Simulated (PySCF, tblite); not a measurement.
**C3H13AlN2Se: geometry, infrared bands and NMR shifts**

Wanted: the infrared bands and NMR shifts of C3H13AlN2Se (`C[Se][CH2][Al@H-]([NH3+])[CH2]N`), by calculation.

Computed with tblite 0.8.0 and PySCF 2.14.0, with density-fitted response routines of our own, on a single molecule in the gas phase. Atoms count from 0, in the outputs and in this text.

## (1) Starting geometry

20 atoms, charge 0, multiplicity 1; geometry from: force field or distance geometry start.

Bonds of the start (Å): C0–Se1 1.94, Se1–C2 1.93, C2–Al3 2.00, Al3–N4 1.90, Al3–C5 1.98, C5–N6 1.43, C0–H7 1.11, C0–H8 1.10, C0–H9 1.10, C2–H10 1.12, C2–H11 1.10, Al3–H12 1.62, N4–H13 1.04, N4–H14 1.04, N4–H15 1.04, C5–H16 1.12, C5–H17 1.11, N6–H18 1.04, N6–H19 1.06.

## (2) Geometry optimisation with GFN2-xTB

What the job is given:

```
{"job": {"kind": "relax", "xc": "GFN2-xTB", "basis": "xTB"}, "charge": 0, "multiplicity": 1}
C      4.044200     0.542100    -0.388800
Se     2.414800     0.716800     0.656800
C      0.933300     0.643500    -0.580200
Al    -0.624000    -0.349100     0.180700
N     -0.870000    -1.979700    -0.763400
C     -2.199600     0.853100     0.085900
N     -3.440400     0.187700     0.353700
H      4.668700     1.448000    -0.263200
H      3.768800     0.387100    -1.442500
H      4.576500    -0.341100    -0.018700
H      0.568400     1.675100    -0.834400
H      1.241000     0.157500    -1.517300
H     -0.326300    -0.751900     1.721100
H     -1.341000    -1.860800    -1.687700
H     -1.483000    -2.600000    -0.189500
H      0.061900    -2.439700    -0.826200
H     -2.228200     1.344300    -0.916100
H     -2.102900     1.667300     0.836600
H     -4.208100     0.880800     0.292500
H     -3.459100    -0.170400     1.355800
```

Started as:

```console
OMP_NUM_THREADS=1 python probes_run.py task.json out
```

This one command runs all jobs of the session in turn.

The program printed:

```text
step      E/eV     max force
  0    -627.37995    2.515
  1    -627.63240    1.758
  2    -627.74904    0.924
  3    -627.81884    0.602
  4    -627.85927    0.676
  5    -627.88761    0.526
  6    -627.91052    0.335
  7    -627.93035    0.266
  8    -627.94369    0.236
  9    -627.95173    0.288
 10    -627.96027    0.280
 11    -627.96892    0.255
 12    -627.97636    0.324
 13    -627.98389    0.313
 14    -627.99247    0.226
 15    -628.00039    0.218
 16    -628.00598    0.138
 17    -628.00947    0.154
 18    -628.01204    0.117
 19    -628.01466    0.124
 20    -628.01777    0.134
 21    -628.02212    0.198
 22    -628.02886    0.234
 23    -628.03840    0.216
 24    -628.04989    0.248
 25    -628.06155    0.197
 26    -628.07024    0.219
 27    -628.07693    0.206
 28    -628.08328    0.192
 29    -628.08901    0.196
 30    -628.09464    0.239
 31    -628.10141    0.252
 32    -628.10939    0.242
 33    -628.11919    0.278
 34    -628.13245    0.277
 35    -628.14888    0.303
 36    -628.16193    0.282
 37    -628.17942    0.269
 38    -628.19500    0.342
 39    -628.20341    0.508
 40    -628.21913    0.327
 41    -628.23106    0.181
 42    -628.24403    0.198
 43    -628.25133    0.202
 44    -628.25752    0.173
 45    -628.26260    0.139
 46    -628.26678    0.149
 47    -628.27082    0.187
 48    -628.27617    0.230
 49    -628.28305    0.222
 50    -628.29031    0.184
 51    -628.29627    0.177
 52    -628.30043    0.159
 53    -628.30351    0.123
 54    -628.30595    0.105
 55    -628.30806    0.134
 56    -628.31005    0.110
 57    -628.31260    0.096
 58    -628.31453    0.094
 59    -628.31703    0.118
 60    -628.32037    0.147
 61    -628.32512    0.195
 62    -628.33144    0.214
 63    -628.33817    0.196
 64    -628.34389    0.159
 65    -628.34886    0.130
 66    -628.35425    0.201
 67    -628.35888    0.245
 68    -628.36318    0.246
 69    -628.36704    0.150
 70    -628.37047    0.107
 71    -628.37275    0.095
 72    -628.37663    0.152
 73    -628.37994    0.136
 74    -628.38334    0.133
 75    -628.38604    0.119
 76    -628.38789    0.095
 77    -628.38903    0.093
 78    -628.39010    0.095
 79    -628.39141    0.126
 80    -628.39281    0.101
 81    -628.39398    0.065
 82    -628.39489    0.081
 83    -628.39577    0.069
 84    -628.39686    0.087
 85    -628.39821    0.097
 86    -628.39961    0.083
 87    -628.40078    0.081
 88    -628.40182    0.090
 89    -628.40294    0.088
 90    -628.40420    0.089
 91    -628.40552    0.099
 92    -628.40644    0.071
 93    -628.40708    0.060
 94    -628.40749    0.051
 95    -628.40805    0.065
 96    -628.40880    0.085
 97    -628.41005    0.108
 98    -628.41178    0.106
 99    -628.41379    0.095
100    -628.41550    0.100
101    -628.41676    0.074
102    -628.41761    0.053
103    -628.41817    0.055
104    -628.41852    0.041
105    -628.41880    0.037
106    -628.41918    0.042
107    -628.41965    0.044
108    -628.42034    0.051
109    -628.42113    0.063
110    -628.42207    0.074
111    -628.42315    0.069
112    -628.42440    0.070
113    -628.42579    0.073
114    -628.42736    0.084
115    -628.42926    0.123
116    -628.43146    0.103
117    -628.43340    0.176
118    -628.43558    0.123
119    -628.43741    0.077
120    -628.43873    0.082
121    -628.43987    0.080
122    -628.44102    0.065
123    -628.44166    0.048
124    -628.44217    0.045
125    -628.44264    0.049
126    -628.44315    0.049
127    -628.44379    0.057
128    -628.44464    0.090
129    -628.44576    0.079
130    -628.44689    0.070
131    -628.44773    0.074
132    -628.44819    0.051
133    -628.44866    0.055
134    -628.44912    0.049
135    -628.44947    0.039
136    -628.44972    0.031
137    -628.44992    0.030
138    -628.45016    0.038
139    -628.45049    0.036
140    -628.45083    0.036
141    -628.45117    0.037
142    -628.45150    0.046
143    -628.45192    0.050
144    -628.45246    0.049
145    -628.45299    0.041
146    -628.45337    0.035
147    -628.45368    0.036
148    -628.45399    0.038
149    -628.45435    0.049
150    -628.45476    0.053
151    -628.45526    0.067
152    -628.45596    0.070
153    -628.45679    0.063
154    -628.45752    0.070
155    -628.45795    0.053
156    -628.45822    0.040
157    -628.45844    0.038
158    -628.45869    0.043
159    -628.45886    0.030
160    -628.45900    0.025
161    -628.45916    0.024
162    -628.45935    0.031
163    -628.45953    0.035
164    -628.45968    0.034
165    -628.45982    0.030
166    -628.45995    0.029
167    -628.46007    0.021
168    -628.46019    0.027
169    -628.46032    0.032
170    -628.46046    0.035
171    -628.46064    0.029
172    -628.46083    0.024
173    -628.46101    0.028
174    -628.46118    0.047
175    -628.46133    0.032
176    -628.46152    0.034
177    -628.46171    0.037
178    -628.46203    0.043
179    -628.46230    0.044
180    -628.46278    0.053
181    -628.46318    0.046
182    -628.46357    0.040
183    -628.46384    0.031
184    -628.46407    0.024
185    -628.46425    0.033
186    -628.46439    0.031
187    -628.46448    0.022
188    -628.46454    0.017
189    -628.46459    0.017
190    -628.46465    0.018
191    -628.46474    0.024
192    -628.46488    0.027
193    -628.46509    0.028
194    -628.46533    0.033
195    -628.46556    0.040
196    -628.46577    0.039
197    -628.46592    0.044
198    -628.46605    0.024
199    -628.46614    0.017
200    -628.46620    0.012
201    -628.46622    0.012
202    -628.46625    0.011
203    -628.46627    0.011
204    -628.46630    0.013
205    -628.46632    0.013
206    -628.46635    0.010
207    -628.46637    0.012
208    -628.46640    0.013
209    -628.46643    0.012
210    -628.46647    0.015
211    -628.46651    0.019
212    -628.46656    0.019
213    -628.46661    0.015
214    -628.46665    0.011
215    -628.46668    0.009
```

Relaxation path: (not every step is listed)

| step | energy from step 0 (eV) | largest force (eV/Å) |
| --- | --- | --- |
| 0 | 0.0000 | 2.5151 |
| 1 | -0.2524 | 1.7576 |
| 2 | -0.3691 | 0.9245 |
| 3 | -0.4389 | 0.6024 |
| 4 | -0.4793 | 0.6763 |
| 5 | -0.5077 | 0.5264 |
| 6 | -0.5306 | 0.3355 |
| 7 | -0.5504 | 0.2657 |
| 8 | -0.5637 | 0.2356 |
| 28 | -0.7033 | 0.1919 |
| 48 | -0.8962 | 0.2302 |
| 68 | -0.9832 | 0.2456 |
| 88 | -1.0219 | 0.0898 |
| 108 | -1.0404 | 0.0507 |
| 128 | -1.0647 | 0.0903 |
| 148 | -1.0740 | 0.0385 |
| 168 | -1.0802 | 0.0269 |
| 188 | -1.0846 | 0.0166 |
| 208 | -1.0865 | 0.0135 |
| 210 | -1.0865 | 0.0150 |
| 211 | -1.0866 | 0.0185 |
| 212 | -1.0866 | 0.0190 |
| 213 | -1.0867 | 0.0149 |
| 214 | -1.0867 | 0.0108 |
| 215 | -1.0867 | 0.0088 |

Close pairs (by a distance rule), those that changed most:

| bond | before (Å) | after (Å) | change (Å) |
| --- | --- | --- | --- |
| Al3–N6 | 2.872 | 2.165 | -0.707 |
| Al3–N4 | 1.900 | 2.049 | +0.149 |
| Al3–H12 | 1.620 | 1.550 | -0.070 |
| C5–N6 | 1.433 | 1.501 | +0.068 |
| N6–H19 | 1.064 | 1.015 | -0.050 |
| C2–Al3 | 1.997 | 2.038 | +0.041 |
| Se1–C2 | 1.931 | 1.969 | +0.038 |
| N4–H14 | 1.044 | 1.017 | -0.027 |

The final coordinates are the input of the step that follows.

## (3) Harmonic vibrations with GFN2-xTB

What the job is given:

```
{"job": {"kind": "ir", "xc": "GFN2-xTB", "basis": "xTB"}, "charge": 0, "multiplicity": 1}
C      3.958867     0.276160    -0.714888
Se     2.386654    -0.780893    -0.236534
C      1.044002     0.658552    -0.176761
Al    -0.801493     0.076504     0.463013
N     -0.868917    -1.723549    -0.513821
C     -2.347905     1.057396    -0.348066
N     -2.964571     0.018133     0.542842
H      4.152787     0.993924     0.080310
H      3.765477     0.791324    -1.654065
H      4.802144    -0.400797    -0.822981
H      1.470650     1.392287     0.520798
H      1.087770     1.125955    -1.172414
H     -0.787378    -0.372106     1.946265
H     -1.187778    -1.646227    -1.476851
H     -1.452127    -2.401418    -0.029969
H      0.088536    -2.073806    -0.530048
H     -2.610086     0.795764    -1.379617
H     -2.782421     2.046550    -0.167556
H     -3.905820    -0.245624     0.256035
H     -3.053539     0.422548     1.469260
```

The program printed:

```text
mode    cm-1     km/mol
  1     -20.5      3.37
  2      34.5      4.59
  3      39.4      5.04
  4      70.3      4.56
  5      91.7      3.77
  6     120.7      2.66
  7     140.0      0.40
  8     144.7      3.55
  9     164.8      8.42
 10     174.0      4.73
 11     248.1     41.56
 12     301.7     12.68
 13     365.5      4.13
 14     384.9     16.94
 15     422.8     36.17
 16     440.9     70.42
 17     464.4     13.02
 18     518.5     87.92
 19     560.1     31.05
 20     579.6    199.75
 21     600.7    149.20
 22     634.4    105.22
 23     724.8    501.11
 24     861.8     32.86
 25     877.7     10.23
 26     961.8     27.45
 27     993.7     18.07
 28     999.0     33.95
 29    1032.3     29.93
 30    1069.0     20.94
 31    1203.9     46.16
 32    1220.3    256.70
 33    1257.4      7.76
 34    1281.0     20.10
 35    1409.3     22.38
 36    1436.2      3.05
 37    1437.9      2.30
 38    1466.7     29.69
 39    1472.7     45.32
 40    1487.0      0.30
 41    1537.4     38.73
 42    1751.0    263.56
 43    2835.1     46.35
 44    2867.3     27.71
 45    2891.0    119.63
 46    2912.2     73.84
 47    2988.4     13.41
 48    2994.8     20.71
 49    3024.7     17.74
 50    3307.4     39.04
 51    3338.3     31.99
 52    3382.9     29.81
 53    3391.0      4.03
 54    3396.2     17.62
```

Hardware: 1 thread of Intel Xeon at 2.50GHz, shared host.

The strongest bands and the atoms that carry them (share of the mass-weighted mode):

| cm⁻¹ | km/mol | atoms |
| --- | --- | --- |
| 518 | 87.9 | C2 40 %, Al3 15 %, H11 10 % |
| 580 | 199.8 | H12 22 %, Al3 18 %, H16 15 %, C5 14 % |
| 601 | 149.2 | C2 34 %, Al3 19 %, H12 15 %, C5 13 % |
| 634 | 105.2 | C2 27 %, Al3 26 %, H12 18 %, C5 12 % |
| 725 | 501.1 | H12 74 %, Al3 13 % |
| 1220 | 256.7 | H15 31 %, H14 27 %, H13 26 %, N4 15 % |
| 1751 | 263.6 | H12 96 % |
| 2891 | 119.6 | H17 63 %, H16 28 % |

## (4) Shielding tensors: PBE0/pcSseg-1

The job, as its differences from that of step 3:

```diff
@@ -1,2 +1,2 @@
-{"job": {"kind": "ir", "xc": "GFN2-xTB", "basis": "xTB"}, "charge": 0, "multiplicity": 1}
+{"job": {"kind": "nmr", "xc": "PBE0", "basis": "pcSseg-1"}, "charge": 0, "multiplicity": 1}
 C      3.958867     0.276160    -0.714888
```

Method: GIAO PBE0/pcSseg-1 NMR shielding, non-relativistic, gas phase.

The program printed:

```text
coarse grid: 71600 points
cycle   1  E = -2874.5813941516  dE = -6.877e-01  |g| = 8.368e-01  |ddm| = 3.948e+00
cycle   2  E = -2874.5618624686  dE =  1.953e-02  |g| = 7.267e-01  |ddm| = 1.112e+00
cycle   3  E = -2874.6577424726  dE = -9.588e-02  |g| = 1.810e-01  |ddm| = 7.490e-01
cycle   4  E = -2874.6658080474  dE = -8.066e-03  |g| = 3.776e-02  |ddm| = 2.036e-01
cycle   5  E = -2874.6661540241  dE = -3.460e-04  |g| = 1.400e-02  |ddm| = 4.534e-02
cycle   6  E = -2874.6662036720  dE = -4.965e-05  |g| = 1.913e-03  |ddm| = 1.350e-02
cycle   7  E = -2874.6662045539  dE = -8.819e-07  |g| = 8.394e-04  |ddm| = 2.896e-03
final grid: 150408 points
cycle   8  E = -2874.6661770265  dE =  6.438e-08  |g| = 1.138e-03  |ddm| = 2.493e-03
cycle   9  E = -2874.6661767187  dE =  3.078e-07  |g| = 1.599e-03  |ddm| = 2.198e-03
cycle  10  E = -2874.6661773175  dE = -5.988e-07  |g| = 1.061e-04  |ddm| = 1.313e-03
cycle  11  E = -2874.6661773199  dE = -2.424e-09  |g| = 1.321e-05  |ddm| = 1.007e-04
cycle  12  E = -2874.6661773200  dE = -3.774e-11  |g| = 4.571e-06  |ddm| = 1.692e-05
converged SCF energy = -2874.6661773200

GIAO shielding tensors (ppm)
atom      isotropic    diamagn.    paramagn.     s11        s22        s33       span
  0 C      165.004     247.661     -82.657    143.003    163.657    188.352     45.348
  1 Se    1794.239    3001.778   -1207.539   1462.433   1632.522   2287.762    825.329
  2 C      164.684     251.917     -87.233    138.497    171.571    183.985     45.488
  3 Al     468.244     793.020    -324.776    403.778    469.533    531.419    127.641
  4 N      234.783     317.678     -82.895    222.433    234.077    247.838     25.405
  5 C      160.236     252.603     -92.368    134.306    157.034    189.366     55.060
  6 N      231.755     318.076     -86.320    206.688    217.411    271.167     64.478
  7 H       29.620      29.301       0.319     23.796     27.294     37.770     13.974
  8 H       29.687      29.598       0.089     23.906     27.492     37.663     13.757
  9 H       30.010      28.056       1.954     23.896     26.409     39.726     15.829
 10 H       30.401      32.997      -2.596     24.262     29.288     37.654     13.392
 11 H       30.324      33.374      -3.050     24.464     29.195     37.313     12.850
 12 H       27.766      30.456      -2.690     23.368     27.262     32.668      9.301
 13 H       29.787      30.560      -0.774     24.881     25.586     38.893     14.012
 14 H       29.373      29.006       0.367     23.206     25.074     39.840     16.634
 15 H       28.756      30.955      -2.199     19.114     25.862     41.294     22.180
 16 H       30.244      32.862      -2.618     27.722     28.180     34.830      7.108
 17 H       29.368      30.977      -1.609     24.277     28.272     35.554     11.277
 18 H       29.881      29.170       0.712     22.129     27.039     40.476     18.348
 19 H       31.523      30.933       0.590     25.120     29.001     40.447     15.327
```

Wall time 2.1 min (1 thread of Intel Xeon at 2.50GHz, shared host); peak memory 1.1 GiB.

The references, computed at this level on geometries of the same kind, shield at (ppm): ¹H TMS 31.72, ¹³C TMS 186.9, ¹⁵N NH3 267.7, ⁷⁷Se Me2Se 1758, ²⁷Al AlH4- 490.0. Their shielding less the atom's gives the shift. The references are single molecules in the gas phase, so shifts against H2O, NH3, PH3, H3PO4 or CFCl3 are not on the usual liquid scales and can be off by tens of ppm. Shifts against hydride references such as AlH4− lie on their own scale. Atoms listed in one row are averaged.

| atoms | environment | σ (ppm) | δ (ppm) |
| --- | --- | --- | --- |
| C5 | sp3 CH2 bonded to Al and N | 160.2 | 26.7 |
| C2 | sp3 CH2 bonded to Al and Se | 164.7 | 22.2 |
| C0 | methyl carbon bonded to Se | 165.0 | 21.9 |
| H12 |  | 27.77 | 3.95 |
| H13, H14, H15 | hydrogen on a donor nitrogen of a Lewis adduct | 29.31 | 2.41 |
| H17 | hydrogen on an sp3 CH2 bonded to Al and N | 29.37 | 2.35 |
| H7, H8, H9 | hydrogen on a methyl carbon bonded to Se | 29.77 | 1.94 |
| H16 | hydrogen on an sp3 CH2 bonded to Al and N | 30.24 | 1.47 |
| H11 | hydrogen on an sp3 CH2 bonded to Al and Se | 30.32 | 1.39 |
| H10 | hydrogen on an sp3 CH2 bonded to Al and Se | 30.40 | 1.32 |
| H18, H19 |  | 30.70 | 1.01 |
| Se1 | selenium bonded to 2 C | 1794 | -36 |
| Al3 |  | 468.2 | 21.7 |
| N6 |  | 231.8 | 36.0 |
| N4 | donor nitrogen of a Lewis adduct | 234.8 | 32.9 |

Charges from the same density, by scheme (e):

| atoms | Mulliken | IAO | Hirshfeld | ESP fit |
| --- | --- | --- | --- | --- |
| C0 | -0.33 | -0.53 | -0.14 | -0.55 |
| Se1 | -0.26 | 0.08 | -0.03 | -0.10 |
| C2 | -0.63 | -0.73 | -0.25 | -1.10 |
| Al3 | 0.97 | 0.78 | 0.35 | 0.89 |
| N4 | -0.48 | -0.61 | -0.16 | -0.19 |
| C5 | -0.46 | -0.54 | -0.20 | -0.62 |
| N6 | -0.51 | -0.54 | -0.20 | -0.83 |

Mayer bond orders: C0–Se1 1.01, Se1–C2 1.01, C2–Al3 0.64, Al3–N4 0.38, Al3–C5 0.70, C5–N6 0.84.

## (5) Results

```
                                                              quantity                                               value
                             strongest single infrared mode (GFN2-xTB)                                725 cm⁻¹, 501 km/mol
                                          zero-point energy (GFN2-xTB)                                       97.7 kcal/mol
                                ¹³C shifts against TMS (PBE0/pcSseg-1)                                26.7, 22.2, 21.9 ppm
¹H shifts against TMS (PBE0/pcSseg-1, means over atoms taken as alike)  3.95, 2.41, 2.35, 1.94, 1.47, 1.39, 1.32, 1.01 ppm
                             ⁷⁷Se shifts against Me2Se (PBE0/pcSseg-1)                                             -36 ppm
                             ²⁷Al shifts against AlH4- (PBE0/pcSseg-1)                                            21.7 ppm
                                ¹⁵N shifts against NH3 (PBE0/pcSseg-1)                                      36.0, 32.9 ppm
```

In words: Relaxing lowered the energy by 1.087 eV in 215 steps; the close pair that moved most is Al3–N6, from 2.872 to 2.165 Å. The lowest mode is imaginary (20i cm⁻¹), so the xTB geometry is not a minimum. The strongest single mode, at 725 cm⁻¹, moves mainly H12. GFN2-xTB is a fitted tight-binding method: band positions and strengths are rough. Its intensities can rank the bands wrongly. The most deshielded carbon is C5 (sp3 CH2 bonded to Al and N), at 26.7 ppm: pulled downfield by the heteroatom. At PBE0/pcSseg-1: The largest span, 825 ppm, is at Se1, where the paramagnetic term is -1208 ppm. Spin-orbit coupling is left out, which matters for shieldings and couplings at and beside the heavy atoms.
